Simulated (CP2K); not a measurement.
**CH5InO2 (SMILES [CH3][In]([OH])[OH]) at PBE/DZVP-MOLOPT-SR-GTH (core potential)**

What is the energy change on altering one bond length of CH5InO2 at PBE/DZVP-MOLOPT-SR-GTH (core potential)? 

The calculation is run with CP2K 2026.2.

1 further run of the same task is left out (set aside as unsound or not needed).

## 1. The system as given

The species is CH5InO2 (9 atoms), meant as a singlet with charge 0. SMILES: `[CH3][In]([OH])[OH]`. The coordinates come from a PBE0-D4/def2-TZVP relaxation. This is one conformer, not always the lowest.

Bond lengths: C1–In2 2.127 Å, In2–O3 1.981 Å, In2–O4 1.993 Å, C1–H5 1.090 Å, C1–H6 1.090 Å, C1–H7 1.089 Å, O3–H8 0.961 Å, O4–H9 0.959 Å. Some angles: C1–In2–O3 124.7°, C1–In2–O4 129.1°, O3–In2–O4 106.2°, In2–C1–H5 109.8°, In2–C1–H6 109.5°, In2–C1–H7 109.4°, In2–O3–H8 111.0°, In2–O4–H9 114.4°, H5–C1–H6 109.0°, H5–C1–H7 109.7°.

## 2. A single-point energy at PBE/DZVP-MOLOPT-SR-GTH (core potential)

Input file job.inp:

```
&GLOBAL
   PROJECT job
   RUN_TYPE ENERGY
   PRINT_LEVEL MEDIUM
&END GLOBAL

&FORCE_EVAL
   METHOD QUICKSTEP
   &DFT
      BASIS_SET_FILE_NAME BASIS_MOLOPT
      POTENTIAL_FILE_NAME GTH_POTENTIALS
      CHARGE 0
      MULTIPLICITY 1
      &QS
         METHOD GPW
         EPS_DEFAULT 1.0E-10
      &END QS
      &MGRID
         CUTOFF 400
         REL_CUTOFF 50
         NGRIDS 4
      &END MGRID
      &POISSON
         PERIODIC NONE
         POISSON_SOLVER MULTIPOLE
      &END POISSON
      &SCF
         SCF_GUESS ATOMIC
         EPS_SCF 1.0E-06
         MAX_SCF 150
         ADDED_MOS 5
         &DIAGONALIZATION
            ALGORITHM STANDARD
         &END DIAGONALIZATION
         &MIXING
            METHOD BROYDEN_MIXING
            ALPHA 0.3
            NBUFFER 8
         &END MIXING
      &END SCF
      &XC
         &XC_FUNCTIONAL PBE
         &END XC_FUNCTIONAL
      &END XC
      &PRINT
         &MOMENTS
            PERIODIC F
            REFERENCE COM
            MAX_MOMENT 1
         &END MOMENTS
         &MO ON
            ENERGIES T
            OCCUPATION_NUMBERS T
            NDIGITS 6
            &EACH
               QS_SCF 0
            &END EACH
            ADD_LAST NUMERIC
         &END MO
         &HIRSHFELD OFF
         &END HIRSHFELD
      &END PRINT
   &END DFT
   &SUBSYS
      &CELL
         ABC [angstrom] 10 11.2 11.3
         PERIODIC NONE
      &END CELL
      &COORD
         C     -0.086600     0.920200    -1.366200
         In     0.122900    -0.336100     0.337800
         O      1.440800    -1.806000     0.500900
         O     -0.898600    -0.312900     2.048600
         H     -1.126400     0.929200    -1.692800
         H      0.212100     1.936300    -1.107700
         H      0.547500     0.548900    -2.169800
         H      1.365500    -2.243400     1.353100
         H     -1.577100     0.363700     2.096100
      &END COORD
      &TOPOLOGY
         &CENTER_COORDINATES
         &END CENTER_COORDINATES
      &END TOPOLOGY
      &KIND C
         BASIS_SET DZVP-MOLOPT-SR-GTH-q4
         POTENTIAL GTH-PBE-q4
      &END KIND
      &KIND In
         BASIS_SET DZVP-MOLOPT-SR-GTH-q13
         POTENTIAL GTH-PBE-q13
      &END KIND
      &KIND O
         BASIS_SET DZVP-MOLOPT-SR-GTH-q6
         POTENTIAL GTH-PBE-q6
      &END KIND
      &KIND H
         BASIS_SET DZVP-MOLOPT-SR-GTH-q1
         POTENTIAL GTH-PBE-q1
      &END KIND
   &END SUBSYS
&END FORCE_EVAL
```

Started as:

```console
$ OMP_NUM_THREADS=1 cp2k.psmp job.inp > job.out
```

The program printed:

```text
CP2K| version string:                                       CP2K version 2026.2
[...]
 GLOBAL| Method name                                                        CP2K
[...]
 GLOBAL| Run type                                                         ENERGY
[...]
 DFT| Spin restricted Kohn-Sham (RKS) calculation                            RKS
 DFT| Multiplicity                                                             1
[...]
 DFT| Charge                                                                   0
[...]
 FUNCTIONAL| PBE:
 QS| Method:                                                                 GPW
[...]
 QS| Density cutoff [a.u.]:                                                200.0
[...]
 QS| Relative density cutoff [a.u.]:                                        25.0
[...]
                             - Atoms:                                          9
[...]
                             - Spherical basis functions:                     89
[...]
 Number of electrons:                                                         34
[...]
     1 NoMix/Diag. 0.30E+00    2.5     1.33572857       -96.2224891884 -9.62E+01
[...]
    19 Broy./Diag. 0.30E+00    3.9     0.00000073       -97.0041032726 -1.07E-05
  *** SCF run converged in    19 steps ***
[...]
  Overlap energy of the core charge distribution:               0.00000101640801
  Self energy of the core charge distribution:               -193.39077265228991
  Core Hamiltonian energy:                                     58.64038645748280
  Hartree energy:                                              55.74532511400834
  Exchange-correlation energy:                                -17.99904320824836
  Total energy:                                               -97.00410327263911
[...]
                     Mulliken Population Analysis
 #  Atom  Element  Kind  Atomic population                           Net charge
       1     C        1          4.336463                             -0.336463
       2     In       2         12.219192                              0.780808
       3     O        3          6.443858                             -0.443858
       4     O        3          6.441828                             -0.441828
       5     H        4          0.927731                              0.072269
       6     H        4          0.927543                              0.072457
       7     H        4          0.925327                              0.074673
       8     H        4          0.882384                              0.117616
       9     H        4          0.895674                              0.104326
 # Total charge                             34.000000                  0.000000
[...]
  Dipole moment [Debye]
    X= -0.1344157E+01 Y=  0.2245197E+01 Z= -0.1410513E+01  Total=      2.9727450
 ENERGY| Total FORCE_EVAL ( QS ) energy [hartree]            -97.004103272639114
[...]
```

Wall time 69 s (1 thread of Arm Neoverse N1, shared host); peak memory 1.6 GiB.

## 3. The distorted shape, same level

Input file gas.inp:

```
&GLOBAL
  PROJECT_NAME gas
  RUN_TYPE ENERGY
  PRINT_LEVEL MEDIUM
&END GLOBAL

&FORCE_EVAL
  METHOD QUICKSTEP
  &DFT
    BASIS_SET_FILE_NAME BASIS_MOLOPT
    POTENTIAL_FILE_NAME GTH_POTENTIALS
    CHARGE 0
    MULTIPLICITY 1
    &QS
      METHOD GPW
      EPS_DEFAULT 1.0E-10
    &END QS
    &MGRID
      CUTOFF 400
      REL_CUTOFF 50
      NGRIDS 4
    &END MGRID
    &POISSON
      PERIODIC NONE
      POISSON_SOLVER MULTIPOLE
    &END POISSON
    &SCF
      SCF_GUESS ATOMIC
      EPS_SCF 1.0E-06
      MAX_SCF 80
      ADDED_MOS 10
      &DIAGONALIZATION
        ALGORITHM STANDARD
      &END DIAGONALIZATION
      &MIXING
        METHOD PULAY_MIXING
        ALPHA 0.2
        NBUFFER 4
      &END MIXING
    &END SCF
    &XC
      &XC_FUNCTIONAL PBE
      &END XC_FUNCTIONAL
    &END XC
    &PRINT
      &MOMENTS
        PERIODIC F
        REFERENCE COM
        MAX_MOMENT 1
      &END MOMENTS
      &MO ON
        ENERGIES T
        OCCUPATION_NUMBERS T
        NDIGITS 6
        &EACH
          QS_SCF 0
        &END EACH
        ADD_LAST NUMERIC
      &END MO
      &HIRSHFELD OFF
      &END HIRSHFELD
    &END PRINT
  &END DFT
  &SUBSYS
    &CELL
      ABC [angstrom] 10 12 11.3
      PERIODIC NONE
    &END CELL
    &COORD
      C     -0.325551     0.107351    -1.572992
      In    -0.116051    -1.148949     0.131008
      O      1.201849    -2.618849     0.294108
      O     -1.137551    -1.125749     1.841808
      H     -1.365351     0.116351    -1.899592
      H      0.212100     1.936300    -1.107700
      H      0.308549    -0.263949    -2.376592
      H      1.126549    -3.056249     1.146308
      H     -1.816051    -0.449149     1.889308
    &END COORD
    &TOPOLOGY
      &CENTER_COORDINATES
      &END CENTER_COORDINATES
    &END TOPOLOGY
    &KIND C
      BASIS_SET DZVP-MOLOPT-SR-GTH-q4
      POTENTIAL GTH-PBE-q4
    &END KIND
    &KIND In
      BASIS_SET DZVP-MOLOPT-SR-GTH-q13
      POTENTIAL GTH-PBE-q13
    &END KIND
    &KIND O
      BASIS_SET DZVP-MOLOPT-SR-GTH-q6
      POTENTIAL GTH-PBE-q6
    &END KIND
    &KIND H
      BASIS_SET DZVP-MOLOPT-SR-GTH-q1
      POTENTIAL GTH-PBE-q1
    &END KIND
  &END SUBSYS
&END FORCE_EVAL
```

Started as:

```console
$ OMP_NUM_THREADS=1 cp2k.psmp -i gas.inp -o gas.out
```

The program printed, shortened:

```text
CP2K| version string:                                       CP2K version 2026.2
[...]
 GLOBAL| Method name                                                        CP2K
[...]
 GLOBAL| Run type                                                         ENERGY
[...]
 DFT| Spin restricted Kohn-Sham (RKS) calculation                            RKS
 DFT| Multiplicity                                                             1
[...]
 DFT| Charge                                                                   0
[...]
 FUNCTIONAL| PBE:
 QS| Method:                                                                 GPW
[...]
 QS| Density cutoff [a.u.]:                                                200.0
[...]
 QS| Relative density cutoff [a.u.]:                                        25.0
[...]
                             - Atoms:                                          9
[...]
                             - Spherical basis functions:                     89
[...]
 Number of electrons:                                                         34
[...]
     1 NoMix/Diag. 0.20E+00    2.6     1.30760777       -96.1098890053 -9.61E+01
[...]
    29 Pulay/Diag. 0.20E+00    3.3     0.00000023       -96.8726332832 -8.59E-06
  *** SCF run converged in    29 steps ***
[...]
  Overlap energy of the core charge distribution:               0.00000070494317
  Self energy of the core charge distribution:               -193.39077265228991
  Core Hamiltonian energy:                                     58.35157689228423
  Hartree energy:                                              56.01999477227975
  Exchange-correlation energy:                                -17.85343300042074
  Total energy:                                               -96.87263328320351
[...]
                     Mulliken Population Analysis
 #  Atom  Element  Kind  Atomic population                           Net charge
       1     C        1          4.293322                             -0.293322
       2     In       2         12.369064                              0.630936
       3     O        3          6.441902                             -0.441902
       4     O        3          6.441945                             -0.441945
[...]
  Dipole moment [Debye]
    X= -0.1307313E+01 Y=  0.2393870E+01 Z= -0.1475230E+01  Total=      3.1009652
 ENERGY| Total FORCE_EVAL ( QS ) energy [hartree]            -96.872633283203513
[...]
```

It took 94 s on 1 thread of Arm Neoverse N1, shared host; peak memory 1.4 GiB.

## 4. What came out

Level: PBE/DZVP-MOLOPT-SR-GTH (core potential).

```
                                                         quantity         value
                                        first shape: total energy  -97.00410 Eh
                                       first shape: dipole moment        2.97 D
                                         first shape: HOMO energy      -6.47 eV
                                         first shape: LUMO energy      -1.70 eV
                                       first shape: HOMO–LUMO gap       4.77 eV
                                    distorted shape: total energy  -96.87263 Eh
                                   distorted shape: dipole moment        3.10 D
                                     distorted shape: HOMO energy      -6.46 eV
                                     distorted shape: LUMO energy      -2.81 eV
                                   distorted shape: HOMO–LUMO gap       3.65 eV
energy change with the C1–H6 bond stretched from 1.090 to 1.962 Å      3.577 eV
```

With the C1–H6 bond stretched from 1.090 to 1.962 Å the energy rises by 3.58 eV (345 kJ/mol). The first shape isn't relaxed at this level, so the change isn't measured from a minimum.
